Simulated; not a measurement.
CuF:

```
Cu F
1.0
     2.47101    0.00000    0.00000
     0.00000    2.47101    0.00000
     0.00000    0.00000    3.41650
Cu F
1 1
Direct
  0.00000 0.00000 0.00000
  0.50000 0.50000 0.50000
```

The cell was built by a generator and needn't be a form met in nature.

```yaml
Program: an electronic-structure code
Task: relaxation of cell and atoms
Functional: HSE06
Potentials_or_basis: built-in PAW
Cutoff: "420 eV (not typed: the program's choice for these potentials)"
k_mesh: 6 × 6 × 4
Occupations: fermi-dirac, width 0.05 eV
Spin: no spin polarisation
```

At the start: volume 10.43 Å³/atom.

Problem. How do energy, volume and symmetry change on relaxing?

Solution. It ends after 13 steps and the volume is 10.58 Å³/atom (+1.5 %); space group Pm-3m (No. 221, to 0.05 Å).

The path:
```csv
step,energy change (eV),largest force (eV/Å),volume (Å³)
1,0.0000,0.0000,20.86
2,-0.1701,0.0000,20.76
3,-0.2782,0.0000,20.72
4,-0.3337,0.0000,20.80
5,-0.3398,0.0000,20.81
6,-0.3401,0.0000,20.73
7,-0.3400,0.0000,20.76
8,-0.3656,0.0000,20.76
9,-0.3712,0.0000,21.00
10,-0.3712,0.0000,21.15
11,-0.3735,0.0000,21.15
12,-0.3734,0.0000,21.17
13,-0.3735,0.0000,21.17
```

Final structure:
```
CELL_PARAMETERS angstrom
2.76508 0.00000 0.00000
0.00000 2.76508 0.00000
0.00000 0.00000 2.76867
ATOMIC_POSITIONS crystal
Cu 0.00000 0.00000 0.00000
F 0.50000 0.50000 0.50000
```

Caveat: the k mesh is coarse (spacing up to 0.46 Å⁻¹), so the values aren't converged, least of all with exact exchange; the plane-wave basis is chosen anew once the cell has moved, so the energies of steps on either side of that aren't comparable; the pressure holds a Pulay correction of +0.6 GPa for the finite cutoff; the run has no spin polarisation; the PAW data sets come from PBE, with cores solved anew for the run's functional, which leaves a small shift of forces and pressure.

Cost: a run of the HSE06 cell relaxation behind this (2 atoms in its input) needed 3.7 min on 2 threads of Intel Xeon Platinum 8259CL (Skylake/Cascade Lake), with a peak memory of 0.83 GiB. Launch command: `dft run input.yaml --threads 2 --pin off --max-ram 5632MiB --backend cpu --events-out ev --progress --plain --runs-dir out`. The host was shared with other jobs. The program was a development build.
